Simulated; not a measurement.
# WO: magnetic states, part 2 of 3

This session on WO sets out to relax the cell, then find which magnetic order is lowest.

DFT PBE, scalar-relativistic, plane waves, PAW.

**3. A loose first relaxation**

The input, input.yaml:

```yaml
crystal:
  lattice:
    - [0.0, 2.1784500668, 2.1784500668]
    - [2.1784500668, 0.0, 2.1784500668]
    - [2.1784500668, 2.1784500668, 0.0]
  atoms:
    - { symbol: W, position: [0.0, 0.0, 0.0] }
    - { symbol: O, position: [0.25, 0.25, 0.25] }
basis:
  ecutwfc: 420
kpoints:
  mp_grid: { grid: [8, 8, 8] }
hamiltonian:
  xc: pbe
scf:
  occupations: { method: gaussian, width: 0.1 }
output:
  forces: true
  stress: true
  eigenvalues: true
relax:
  adjacent_minimum: "off"
  f_tol: 0.05
  max_steps: 80
  cell: { stress_tol: 0.5 }
```

Run with:

```
> dft run input.yaml --threads 1 --pin off --max-ram 2560MiB --backend cpu --events-out ev --progress --plain --runs-dir out
```

Output:

```text
Warning: RAYON_NUM_THREADS=1 ignored (pool sized by the plan → 1); use --threads N
Engine: dft, x86_64-unknown-linux-gnu
Pseudopotentials: kind: paw
Pseudopotential: W, paw, valence charge 14, recommended cutoff 420 eV (normal), W.paw
Pseudopotential: O, paw, valence charge 6, recommended cutoff 420 eV (normal), O.paw
Functional definition: PBE
  parameter kappa = 0.804
  parameter beta = 0.06672455060314922
  exchange = pbe_x(kappa = kappa, mu = beta*pi^2/3)
  correlation = pbe_c(beta = beta)
Crystal: 2 atoms, lattice volume = 20.676 Å³
Basis set: ecut = 420 eV, 411 PW (Γ), exchange–correlation on 48×48×48 points (8 copies of the dense FFT grid, shifted against one another)
Bands: 14, of which v1, the nominal top of the filled ones, is band 10 counted from 1 (9 counted from 0)
Symmetry: 24 space group operations
Space group: F-43m (ITA 216), of the structure as read, at distance tolerance 2.7e-5 Å
k-points: 29 of 512 (time reversal used)
Non-local potential: W, projectors of the file, l = 0: 3, l = 1: 2, l = 2: 2, l = 3: 1
Non-local potential: O, projectors of the file, l = 0: 2, l = 1: 2, l = 2: 1
PAW form: soft (Blöchl's): semilocal exchange-correlation on the pseudo side does not see the compensation charge
PAW one-centre angular grid: W, 590 points (default); XC on 64 Gauss nodes
PAW one-centre angular grid: O, 110 points (default); XC on 64 Gauss nodes
Initial density: superposition of atomic densities (neutral atoms: chi_scale 0, normalization atom), corrected by the library's trained network
Initial wavefunctions: pseudopotential atomic-orbital guess
Functional: x = pbe(κ = 0.804, μ = 0.2195149727645171), c = pbe(β = 0.06672455060314922)
SCF iter   1: F=—  HF=-10948.884062 eV  |F-HF|=—  |Δ(HF+E_count)|=         —  Δρ=3.21e-2  dr2=1.02e-1  ethr=1.77e-3  ⟨swp⟩=5.0  Hψ=2109  notcnv=0
preconditioner: auto → none  [metal: Δε(μ)=0.030 eV  Ē_g=13.188 eV  σ=0.100 eV  W_gap=0.17  n_scr=8 (ndim 8)  ℏωp=28.3 eV  f_vac=0.000  D(μ)=1.22/eV (n_scr^D=14)  sad-step TF]
SCF iter   2: F=—  HF=-10948.873513 eV  |F-HF|=—  |Δ(HF+E_count)|=   1.05e-2  Δρ=1.89e-2  dr2=3.99e-2  ethr=5.09e-4  ⟨swp⟩=1.0  Hψ=638  notcnv=0
SCF iter   3: F=—  HF=-10948.867412 eV  |F-HF|=—  |Δ(HF+E_count)|=   6.10e-3  Δρ=1.17e-3  dr2=7.52e-5  ethr=2.00e-4  ⟨swp⟩=2.0  Hψ=576  notcnv=0
SCF iter   4: F=—  HF=-10948.867440 eV  |F-HF|=—  |Δ(HF+E_count)|=   2.83e-5  Δρ=2.27e-4  dr2=9.36e-6  ethr=3.76e-7  ⟨swp⟩=2.0  Hψ=682  notcnv=0
iter 5 did not close the SCF: its close was put off for the readings that it lacked (scf_convergence_deferred on its scf_iter line)
SCF iter   5: F=-10948.867439 eV  HF=-10948.867439 eV  |F-HF|=2.80e-9  |Δ(HF+E_count)|=   1.52e-6  Δρ=2.43e-5  dr2=4.16e-8  ethr=4.68e-8  ⟨swp⟩=2.2  Hψ=580  notcnv=0
SCF iter   6: F=-10948.867439 eV  HF=-10948.867439 eV  |F-HF|=4.69e-10  |Δ(HF+E_count)|=   6.30e-9  Δρ=2.71e-6  dr2=9.58e-10  ethr=2.08e-10  ⟨swp⟩=3.2  Hψ=1590  notcnv=0
SCF 1 converged in 6 iterations: F = -10948.867439 eV  dr2 = 9.58e-10
relax step   1: F+E_penalty+E_count = -10948.86743894 eV  Δ(F+E_penalty+E_count) = +0.000e0 eV  max|allowed force component| = 2.012e-16 eV/Å  Δτ_max = 0.0000 Å  P = +90.783 GPa  Ω = 20.676 Å³  (6 SCF iters, dr2 threshold 1.00e-7 eV, accepted)
Crystal: 2 atoms, lattice volume = 23.850 Å³
Basis set: ecut = 420 eV, 459 PW (Γ), exchange–correlation on 48×48×48 points (8 copies of the dense FFT grid, shifted against one another)
Initial density: handed on by an earlier stage of this run
Initial wavefunctions: those handed on with the density
iter 1 solved again at ethr=8.14e-4 eV; its pass at ethr=3.10e-3 eV (dr2=1.63e-1 eV) is discarded
SCF iter   1: F=—  HF=-10949.945854 eV  |F-HF|=—  |Δ(HF+E_count)|=         —  Δρ=3.04e-2  dr2=1.62e-1  ethr=8.14e-4  ⟨swp⟩=1.0  Hψ=2490  notcnv=0
preconditioner: auto → none  [insulator: Δε(μ)=0.116 eV  Ē_g=11.554 eV  σ=0.100 eV  W_gap=0.59  n_scr=8 (ndim 8)  ℏωp=26.3 eV  f_vac=0.000  D(μ)=1.29/eV (n_scr^D=14)  ε∞_Penn≈6.2]
SCF iter   2: F=—  HF=-10949.907636 eV  |F-HF|=—  |Δ(HF+E_count)|=   3.82e-2  Δρ=7.66e-3  dr2=1.28e-2  ethr=8.11e-4  ⟨swp⟩=2.2  Hψ=649  notcnv=0
SCF iter   3: F=—  HF=-10949.905531 eV  |F-HF|=—  |Δ(HF+E_count)|=   2.10e-3  Δρ=1.51e-3  dr2=3.40e-4  ethr=6.38e-5  ⟨swp⟩=1.7  Hψ=555  notcnv=0
SCF iter   4: F=—  HF=-10949.905587 eV  |F-HF|=—  |Δ(HF+E_count)|=   5.57e-5  Δρ=2.95e-4  dr2=6.81e-6  ethr=1.70e-6  ⟨swp⟩=2.3  Hψ=572  notcnv=0
SCF iter   5: F=—  HF=-10949.905623 eV  |F-HF|=—  |Δ(HF+E_count)|=   3.63e-5  Δρ=2.32e-5  dr2=6.67e-8  ethr=3.40e-8  ⟨swp⟩=2.6  Hψ=656  notcnv=0
SCF iter   6: F=-10949.905623 eV  HF=-10949.905623 eV  |F-HF|=7.31e-9  |Δ(HF+E_count)|=   1.00e-8  Δρ=6.23e-6  dr2=8.13e-9  ethr=3.33e-10  ⟨swp⟩=3.0  Hψ=1492  notcnv=0
SCF 2 converged in 6 iterations: F = -10949.905623 eV  dr2 = 8.13e-9
relax step   2: F+E_penalty+E_count = -10949.90562343 eV  Δ(F+E_penalty+E_count) = -1.038e0 eV  max|allowed force component| = 1.064e-16 eV/Å  Δτ_max = 0.0000 Å  P = +22.584 GPa  Ω = 23.850 Å³  energy of the carried Pulay correction = -9.871e-3 eV  (6 SCF iters, dr2 threshold 2.00e-7 eV, accepted)
Crystal: 2 atoms, lattice volume = 25.125 Å³
Basis set: ecut = 420 eV, 531 PW (Γ), exchange–correlation on 48×48×48 points (8 copies of the dense FFT grid, shifted against one another)
iter 1 solved again at ethr=7.69e-5 eV; its pass at ethr=3.10e-3 eV (dr2=1.54e-2 eV) is discarded
SCF iter   1: F=—  HF=-10950.014311 eV  |F-HF|=—  |Δ(HF+E_count)|=         —  Δρ=9.03e-3  dr2=1.49e-2  ethr=7.69e-5  ⟨swp⟩=1.0  Hψ=2399  notcnv=0
preconditioner: auto → none  [insulator: Δε(μ)=0.106 eV  Ē_g=11.136 eV  σ=0.100 eV  W_gap=0.51  n_scr=8 (ndim 8)  ℏωp=25.7 eV  f_vac=0.000  D(μ)=1.51/eV (n_scr^D=14)  ε∞_Penn≈6.3]
SCF iter   2: F=—  HF=-10950.010946 eV  |F-HF|=—  |Δ(HF+E_count)|=   3.37e-3  Δρ=2.26e-3  dr2=1.16e-3  ethr=7.45e-5  ⟨swp⟩=2.0  Hψ=502  notcnv=0
SCF iter   3: F=—  HF=-10950.010796 eV  |F-HF|=—  |Δ(HF+E_count)|=   1.49e-4  Δρ=4.53e-4  dr2=3.14e-5  ethr=5.78e-6  ⟨swp⟩=2.0  Hψ=515  notcnv=0
SCF iter   4: F=—  HF=-10950.010834 eV  |F-HF|=—  |Δ(HF+E_count)|=   3.77e-5  Δρ=8.32e-5  dr2=6.75e-7  ethr=1.57e-7  ⟨swp⟩=2.3  Hψ=563  notcnv=0
iter 5 did not close the SCF: its close was put off for the readings that it lacked (scf_convergence_deferred on its scf_iter line)
SCF iter   5: F=-10950.010834 eV  HF=-10950.010834 eV  |F-HF|=9.60e-10  |Δ(HF+E_count)|=   2.69e-7  Δρ=6.87e-6  dr2=4.84e-9  ethr=3.37e-9  ⟨swp⟩=2.7  Hψ=640  notcnv=0
SCF iter   6: F=-10950.010834 eV  HF=-10950.010834 eV  |F-HF|=2.06e-10  |Δ(HF+E_count)|=  9.44e-10  Δρ=1.04e-6  dr2=2.32e-10  ethr=2.42e-11  ⟨swp⟩=2.0  Hψ=1335  notcnv=0
SCF 3 converged in 6 iterations: F = -10950.010834 eV  dr2 = 2.32e-10
relax step   3: F+E_penalty+E_count = -10950.01083413 eV  Δ(F+E_penalty+E_count) = -1.052e-1 eV  max|allowed force component| = 1.469e-16 eV/Å  Δτ_max = 0.0000 Å  P = +5.476 GPa  Ω = 25.125 Å³  energy of the carried Pulay correction = -1.345e-2 eV  (6 SCF iters, dr2 threshold 2.00e-7 eV, accepted)
Crystal: 2 atoms, lattice volume = 25.562 Å³
iter 1 solved again at ethr=7.22e-6 eV; its pass at ethr=3.10e-3 eV (dr2=1.44e-3 eV) is discarded
SCF iter   1: F=—  HF=-10950.018038 eV  |F-HF|=—  |Δ(HF+E_count)|=         —  Δρ=2.79e-3  dr2=1.44e-3  ethr=7.22e-6  ⟨swp⟩=1.1  Hψ=2367  notcnv=0
preconditioner: auto → none  [metal: Δε(μ)=0.083 eV  Ē_g=10.998 eV  σ=0.100 eV  W_gap=0.41  n_scr=8 (ndim 8)  ℏωp=25.4 eV  f_vac=0.000  D(μ)=1.60/eV (n_scr^D=14)]
SCF iter   2: F=—  HF=-10950.017720 eV  |F-HF|=—  |Δ(HF+E_count)|=   3.18e-4  Δρ=7.00e-4  dr2=1.12e-4  ethr=7.19e-6  ⟨swp⟩=2.0  Hψ=502  notcnv=0
SCF iter   3: F=—  HF=-10950.017734 eV  |F-HF|=—  |Δ(HF+E_count)|=   1.38e-5  Δρ=1.43e-4  dr2=3.09e-6  ethr=5.58e-7  ⟨swp⟩=2.0  Hψ=515  notcnv=0
iter 4 did not close the SCF: its close was put off for the readings that it lacked (scf_convergence_deferred on its scf_iter line)
SCF iter   4: F=-10950.017735 eV  HF=-10950.017735 eV  |F-HF|=1.20e-8  |Δ(HF+E_count)|=   1.02e-6  Δρ=2.62e-5  dr2=7.04e-8  ethr=1.54e-8  ⟨swp⟩=2.3  Hψ=547  notcnv=0
iter 5 did not close the SCF: its close was put off for the readings that it lacked (scf_convergence_deferred on its scf_iter line)
SCF iter   5: F=-10950.017735 eV  HF=-10950.017735 eV  |F-HF|=7.64e-11  |Δ(HF+E_count)|=   2.85e-8  Δρ=2.24e-6  dr2=5.22e-10  ethr=3.52e-10  ⟨swp⟩=2.8  Hψ=654  notcnv=0
SCF iter   6: F=-10950.017735 eV  HF=-10950.017735 eV  |F-HF|=1.64e-11  |Δ(HF+E_count)|=  1.15e-10  Δρ=2.67e-7  dr2=1.66e-11  ethr=2.61e-12  ⟨swp⟩=1.0  Hψ=1117  notcnv=0
SCF 4 converged in 6 iterations: F = -10950.017735 eV  dr2 = 1.66e-11
relax step   4: F+E_penalty+E_count = -10950.01773456 eV  Δ(F+E_penalty+E_count) = -6.900e-3 eV  max|allowed force component| = 1.266e-16 eV/Å  Δτ_max = 0.0000 Å  P = +0.518 GPa  Ω = 25.562 Å³  energy of the carried Pulay correction = -1.464e-2 eV  (6 SCF iters, dr2 threshold 2.00e-7 eV, accepted)
Crystal: 2 atoms, lattice volume = 25.610 Å³
iter 1 solved again at ethr=8.63e-8 eV; its pass at ethr=3.10e-3 eV (dr2=1.73e-5 eV) is discarded
SCF iter   1: F=—  HF=-10950.017659 eV  |F-HF|=—  |Δ(HF+E_count)|=         —  Δρ=2.96e-4  dr2=1.61e-5  ethr=8.63e-8  ⟨swp⟩=2.4  Hψ=2256  notcnv=0
preconditioner: auto → none  [metal: Δε(μ)=0.073 eV  Ē_g=10.990 eV  σ=0.100 eV  W_gap=0.37  n_scr=8 (ndim 8)  ℏωp=25.4 eV  f_vac=0.000  D(μ)=1.63/eV (n_scr^D=14)]
SCF iter   2: F=—  HF=-10950.017684 eV  |F-HF|=—  |Δ(HF+E_count)|=   2.59e-5  Δρ=7.22e-5  dr2=1.19e-6  ethr=8.07e-8  ⟨swp⟩=2.0  Hψ=501  notcnv=0
iter 3 did not close the SCF: its close was put off for the readings that it lacked (scf_convergence_deferred on its scf_iter line)
SCF iter   3: F=-10950.017684 eV  HF=-10950.017684 eV  |F-HF|=5.50e-9  |Δ(HF+E_count)|=   1.52e-7  Δρ=1.54e-5  dr2=3.83e-8  ethr=5.94e-9  ⟨swp⟩=2.0  Hψ=508  notcnv=0
iter 4 did not close the SCF: its close was put off for the readings that it lacked (scf_convergence_deferred on its scf_iter line)
SCF iter   4: F=-10950.017684 eV  HF=-10950.017684 eV  |F-HF|=1.15e-10  |Δ(HF+E_count)|=   8.48e-9  Δρ=3.46e-6  dr2=1.52e-9  ethr=1.91e-10  ⟨swp⟩=2.4  Hψ=568  notcnv=0
iter 5 did not close the SCF: its close was put off for the readings that it lacked (scf_convergence_deferred on its scf_iter line)
SCF iter   5: F=-10950.017684 eV  HF=-10950.017684 eV  |F-HF|=1.82e-12  |Δ(HF+E_count)|=  3.17e-10  Δρ=3.71e-7  dr2=1.30e-11  ethr=7.61e-12  ⟨swp⟩=2.9  Hψ=673  notcnv=0
SCF iter   6: F=-10950.017684 eV  HF=-10950.017684 eV  |F-HF|=0.00e0  |Δ(HF+E_count)|=  1.82e-12  Δρ=6.07e-8  dr2=4.47e-13  ethr=1.00e-12  ⟨swp⟩=1.0  Hψ=928  notcnv=0
SCF 5 converged in 6 iterations: F = -10950.017684 eV  dr2 = 4.47e-13
relax step   5: F+E_penalty+E_count = -10950.01768433 eV  Δ(F+E_penalty+E_count) = +5.024e-5 eV  max|allowed force component| = 1.451e-16 eV/Å  Δτ_max = 0.0000 Å  P = +0.003 GPa  Ω = 25.610 Å³  energy of the carried Pulay correction = -1.477e-2 eV  (6 SCF iters, dr2 threshold 2.00e-7 eV, accepted)
Initial wavefunctions: pseudopotential atomic-orbital guess (no wavefunctions were taken with the density)
iter 1 solved again at ethr=2.79e-6 eV; its pass at ethr=3.10e-3 eV (dr2=5.58e-4 eV) is discarded
SCF iter   1: F=—  HF=-10950.067360 eV  |F-HF|=—  |Δ(HF+E_count)|=         —  Δρ=3.10e-3  dr2=4.82e-4  ethr=2.79e-6  ⟨swp⟩=3.1  Hψ=2913  notcnv=0
preconditioner: auto → none  [metal: Δε(μ)=0.070 eV  Ē_g=10.993 eV  σ=0.100 eV  W_gap=0.35  n_scr=8 (ndim 8)  ℏωp=25.4 eV  f_vac=0.000  D(μ)=1.63/eV (n_scr^D=14)]
SCF iter   2: F=—  HF=-10950.067519 eV  |F-HF|=—  |Δ(HF+E_count)|=   1.59e-4  Δρ=1.29e-3  dr2=5.46e-5  ethr=2.41e-6  ⟨swp⟩=2.0  Hψ=527  notcnv=0
SCF iter   3: F=—  HF=-10950.067641 eV  |F-HF|=—  |Δ(HF+E_count)|=   1.22e-4  Δρ=2.68e-4  dr2=3.20e-6  ethr=2.73e-7  ⟨swp⟩=2.0  Hψ=538  notcnv=0
SCF iter   4: F=—  HF=-10950.067647 eV  |F-HF|=—  |Δ(HF+E_count)|=   5.76e-6  Δρ=2.35e-5  dr2=9.58e-8  ethr=1.60e-8  ⟨swp⟩=2.0  Hψ=579  notcnv=0
SCF iter   5: F=—  HF=-10950.067650 eV  |F-HF|=—  |Δ(HF+E_count)|=   2.70e-6  Δρ=3.66e-6  dr2=1.25e-9  ethr=4.79e-10  ⟨swp⟩=2.0  Hψ=667  notcnv=0
SCF iter   6: F=-10950.067650 eV  HF=-10950.067650 eV  |F-HF|=1.82e-12  |Δ(HF+E_count)|=   1.62e-9  Δρ=2.90e-7  dr2=1.20e-11  ethr=6.27e-12  ⟨swp⟩=2.6  Hψ=1423  notcnv=0
SCF 6 converged in 6 iterations: F = -10950.067650 eV  dr2 = 1.20e-11
relax step   6: F+E_penalty+E_count = -10950.06764991 eV  Δ(F+E_penalty+E_count) = -4.997e-2 eV  max|allowed force component| = 1.076e-16 eV/Å  Δτ_max = 0.0000 Å  P = +2.712 GPa  Ω = 25.610 Å³  stress off target by 2.71e0 GPa  SCF on the basis re-selected at this cell (its energy is not comparable with the rows above)  (6 SCF iters)
basis re-selected at this cell: Δ(F+E_penalty+E_count) = -4.997e-2 eV, ΔP = +2.709 GPa vs the last step (what re-selecting the basis moved, of the pressure what is left beyond the Pulay correction that the steps carried, after the strain that the cell walked since its last selection, with what the two solves' SCF thresholds leave and, on support functions, any second-order correction that the steps lacked; it is no measure of the basis error at this ecutwfc). This SCF's stress stands 2.71e0 GPa from its target on what of the cell is left free (relax.cell.stress_tol is 5.00e-1 GPa) and its largest allowed force component is 1.08e-16 eV/Å (relax.f_tol is 5.00e-2 eV/Å): not within both, so this SCF does not close the relaxation
Crystal: 2 atoms, lattice volume = 25.862 Å³
iter 1 solved again at ethr=2.32e-6 eV; its pass at ethr=3.10e-3 eV (dr2=4.63e-4 eV) is discarded
SCF iter   1: F=—  HF=-10950.069237 eV  |F-HF|=—  |Δ(HF+E_count)|=         —  Δρ=1.44e-3  dr2=4.02e-4  ethr=2.32e-6  ⟨swp⟩=2.3  Hψ=2352  notcnv=0
preconditioner: auto → none  [metal: Δε(μ)=0.080 eV  Ē_g=10.895 eV  σ=0.100 eV  W_gap=0.40  n_scr=8 (ndim 8)  ℏωp=25.3 eV  f_vac=0.000  D(μ)=1.65/eV (n_scr^D=14)]
SCF iter   2: F=—  HF=-10950.069151 eV  |F-HF|=—  |Δ(HF+E_count)|=   8.62e-5  Δρ=3.58e-4  dr2=3.09e-5  ethr=2.01e-6  ⟨swp⟩=2.0  Hψ=501  notcnv=0
SCF iter   3: F=—  HF=-10950.069169 eV  |F-HF|=—  |Δ(HF+E_count)|=   1.78e-5  Δρ=7.92e-5  dr2=1.07e-6  ethr=1.54e-7  ⟨swp⟩=2.0  Hψ=507  notcnv=0
iter 4 did not close the SCF: its close was put off for the readings that it lacked (scf_convergence_deferred on its scf_iter line)
SCF iter   4: F=-10950.069169 eV  HF=-10950.069169 eV  |F-HF|=1.12e-8  |Δ(HF+E_count)|=   9.24e-8  Δρ=1.83e-5  dr2=4.83e-8  ethr=5.35e-9  ⟨swp⟩=2.4  Hψ=560  notcnv=0
iter 5 did not close the SCF: its close was put off for the readings that it lacked (scf_convergence_deferred on its scf_iter line)
SCF iter   5: F=-10950.069169 eV  HF=-10950.069169 eV  |F-HF|=5.82e-11  |Δ(HF+E_count)|=   4.63e-9  Δρ=2.25e-6  dr2=5.61e-10  ethr=2.41e-10  ⟨swp⟩=2.6  Hψ=660  notcnv=0
SCF iter   6: F=-10950.069169 eV  HF=-10950.069169 eV  |F-HF|=1.46e-11  |Δ(HF+E_count)|=  1.27e-11  Δρ=3.61e-7  dr2=1.59e-11  ethr=2.81e-12  ⟨swp⟩=1.0  Hψ=1121  notcnv=0
SCF 7 converged in 6 iterations: F = -10950.069169 eV  dr2 = 1.59e-11
relax step   7: F+E_penalty+E_count = -10950.06916873 eV  Δ(F+E_penalty+E_count) = -1.519e-3 eV  max|allowed force component| = 1.775e-16 eV/Å  Δτ_max = 0.0000 Å  P = +0.259 GPa  Ω = 25.862 Å³  energy of the carried Pulay correction = -7.985e-4 eV  (6 SCF iters, dr2 threshold 2.00e-7 eV, accepted)
iter 1 solved again at ethr=5.17e-8 eV; its pass at ethr=3.10e-3 eV (dr2=1.03e-5 eV) is discarded
SCF iter   1: F=—  HF=-10950.069849 eV  |F-HF|=—  |Δ(HF+E_count)|=         —  Δρ=6.75e-5  dr2=1.80e-7  ethr=5.17e-8  ⟨swp⟩=3.1  Hψ=3008  notcnv=0
preconditioner: auto → none  [metal: Δε(μ)=0.074 eV  Ē_g=10.901 eV  σ=0.100 eV  W_gap=0.37  n_scr=8 (ndim 8)  ℏωp=25.3 eV  f_vac=0.000  D(μ)=1.66/eV (n_scr^D=14)]
SCF iter   2: F=—  HF=-10950.069871 eV  |F-HF|=—  |Δ(HF+E_count)|=   2.19e-5  Δρ=3.00e-5  dr2=2.85e-8  ethr=9.00e-10  ⟨swp⟩=2.2  Hψ=624  notcnv=0
iter 3 did not close the SCF: its close was put off for the readings that it lacked (scf_convergence_deferred on its scf_iter line)
SCF iter   3: F=-10950.069871 eV  HF=-10950.069871 eV  |F-HF|=1.05e-9  |Δ(HF+E_count)|=   4.77e-8  Δρ=4.30e-6  dr2=9.49e-10  ethr=1.43e-10  ⟨swp⟩=2.0  Hψ=549  notcnv=0
iter 4 did not close the SCF: its close was put off for the readings that it lacked (scf_convergence_deferred on its scf_iter line)
SCF iter   4: F=-10950.069871 eV  HF=-10950.069871 eV  |F-HF|=4.00e-11  |Δ(HF+E_count)|=   1.32e-9  Δρ=4.19e-7  dr2=4.67e-11  ethr=4.75e-12  ⟨swp⟩=2.1  Hψ=590  notcnv=0
iter 5 did not close the SCF: its close was put off for the readings that it lacked (scf_convergence_deferred on its scf_iter line)
SCF iter   5: F=-10950.069871 eV  HF=-10950.069871 eV  |F-HF|=3.64e-12  |Δ(HF+E_count)|=  1.09e-11  Δρ=9.18e-8  dr2=1.56e-12  ethr=1.00e-12  ⟨swp⟩=1.2  Hψ=438  notcnv=0
SCF iter   6: F=-10950.069871 eV  HF=-10950.069871 eV  |F-HF|=1.82e-12  |Δ(HF+E_count)|=  1.82e-12  Δρ=3.17e-8  dr2=7.06e-14  ethr=1.00e-12  ⟨swp⟩=1.4  Hψ=941  notcnv=0
SCF 8 converged in 6 iterations: F = -10950.069871 eV  dr2 = 7.06e-14
relax step   8: F+E_penalty+E_count = -10950.06987140 eV  Δ(F+E_penalty+E_count) = -7.027e-4 eV  max|allowed force component| = 1.197e-16 eV/Å  Δτ_max = 0.0000 Å  P = +0.273 GPa  Ω = 25.862 Å³  stress off target by 2.73e-1 GPa  SCF on the basis re-selected at this cell (its energy is not comparable with the rows above)  (6 SCF iters)
basis re-selected at this cell: Δ(F+E_penalty+E_count) = -7.027e-4 eV, ΔP = +0.013 GPa vs the last step (what re-selecting the basis moved, of the pressure what is left beyond the Pulay correction that the steps carried, after the strain that the cell walked since its last selection, with what the two solves' SCF thresholds leave and, on support functions, any second-order correction that the steps lacked; it is no measure of the basis error at this ecutwfc). This SCF's stress stands 2.73e-1 GPa from its target on what of the cell is left free (relax.cell.stress_tol is 5.00e-1 GPa) and its largest allowed force component is 1.20e-16 eV/Å (relax.f_tol is 5.00e-2 eV/Å): within both
SCF converged after 6 iterations
Free energy (F): -10950.069871 eV
Harris-Foulkes:  -10950.069871 eV  (|F-HF|=1.82e-12)
Internal energy: -10950.061577 eV  (E = F + TS)
E sigma→0 (E₀):  -10950.065724 eV
Entropy (-TS):   -0.008294 eV (-4.147 meV/atom)
Fermi energy:    16.797807 eV
--- Per-component energies (eV) ---
  E_band       = -145.727332
  E_kinetic    = 625.635574
  E_local      = -1125.736366  (includes V_loc(G=0)·N_el)
  E_nonlocal   = 49.469345
  E_hartree    = 398.299746
  E_xc         = -338.663391
  E_vxc        = -330.337154  (∫ρ·V_xc dr)
  E_paw        = -8721.019728  (= ΣΔE_a)
  E_vpaw       = -161.360644  (= ΣTr[D̂ρ^β])
  E_aug_tail   = 0.002420  (compensation charges beyond the density's cutoff)
  E_ewald      = -1838.049177
  E_smearing   = -0.008294  (= −TS)
  E_closure    = 0.000000  (closes the sum)
  Σ components = -10950.069871   (vs F -10950.069871, Δ=0.00e0)
--- Forces (eV/Å), atoms counted from 1 ---
  atom   1  W      0.00000000    -0.00000000     0.00000000
  atom   2  O      0.00000000    -0.00000000    -0.00000000
  max |Σ_I F_I| component: 2.42e-16 eV/Å
--- Stress (GPa, compression-positive) ---
        0.272532       0.000000       0.000000
       -0.000000       0.272532       0.000000
        0.000000       0.000000       0.272532
  P = ⅓ Tr σ = 0.2725 GPa (2.725 kbar)
--- Band table (eV; the first three rows and the last of 29) ---
  k-point 0: bands = ["-58.2595", "-22.3949", "-22.3949", "-22.3949", "-5.3299", "8.3154", "8.3154", "8.3154", "14.0059", "16.6002", "16.6002", "20.6268", "20.6268", "20.6268"]
  k-point 1: bands = ["-58.2573", "-22.4480", "-22.4018", "-22.4018", "-5.2202", "8.1407", "8.4136", "8.4136", "14.7471", "16.4458", "16.4458", "20.2592", "20.7593", "20.7593"]
  k-point 2: bands = ["-58.2520", "-22.5740", "-22.4183", "-22.4183", "-4.9706", "8.0185", "8.6320", "8.6320", "16.1532", "16.3373", "16.3373", "19.6228", "20.6940", "20.6940"]
  k-point 28: bands = ["-58.2395", "-22.6851", "-22.5787", "-22.5134", "-4.4318", "8.4626", "8.8196", "9.9601", "14.0778", "15.6784", "17.7148", "19.1127", "20.3770", "25.3219"]
--- Relaxed structure (6 steps of the walk, 6 accepted, 2 SCFs on fresh bases) ---
  F+E_penalty+E_count = -10950.06987140 eV   max|allowed force component| = 1.197e-16 eV/Å   (the final SCF, on the basis selected at the relaxed cell)
  cell:  # Å, volume = 25.8615 Å³
    - [1.1177948956283642e-33, 2.3471523598658512, 2.3471523598658512]
    - [2.3471523598658512, -1.6305202292277057e-33, 2.3471523598658512]
    - [2.3471523598658512, 2.3471523598658512, -3.213270167048544e-33]
  atoms:
    - { symbol: W, position: [-1.2892872223095904e-35, 2.928523833531789e-34, -2.6338296112895976e-34] }
    - { symbol: O, position: [0.25000000000000006, 0.25000000000000006, 0.25000000000000006] }
```

It took 26 s on 1 thread of Intel Xeon at 2.50GHz (Skylake/Cascade Lake), shared host; peak memory 0.33 GiB.

Step by step:

| step | E - E(step 1) (eV/cell) | largest force component (eV/Å) | pressure (GPa) | volume (Å³) |
| --- | --- | --- | --- | --- |
| 1 | 0.0000 | 0.0000 | 90.78 | 20.68 |
| 2 | -1.0382 | 0.0000 | 22.58 | 23.85 |
| 3 | -1.1434 | 0.0000 | 5.48 | 25.12 |
| 4 | -1.1503 | 0.0000 | 0.52 | 25.56 |
| 5 | -1.1502 | 0.0000 | 0.00 | 25.61 |
| 6 | -1.2002 | 0.0000 | 2.71 | 25.61 |
| 7 | -1.2017 | 0.0000 | 0.26 | 25.86 |
| 8 | -1.2024 | 0.0000 | 0.27 | 25.86 |

Step 1 is the start. Steps 6, 8 each repeat the geometry before them on a plane-wave basis chosen anew, so the energy can jump there without any move.

Lengths and angles in the start's conventional setting:

|  | before | after | change |
| --- | --- | --- | --- |
| a (Å) | 4.357 | 4.694 | +7.7 % |
| b (Å) | 4.357 | 4.694 | +7.7 % |
| c (Å) | 4.357 | 4.694 | +7.7 % |
| volume (Å³/atom) | 10.34 | 12.93 | +25.1 % |
| shortest distance (Å) | 1.887 | 2.033 | +7.7 % |
| space group (0.01 Å) | F-43m | F-43m | same |

The run keeps the 24 symmetry operations of the start, so it could not have lowered the symmetry.

(Continued in part 3 of 3.)
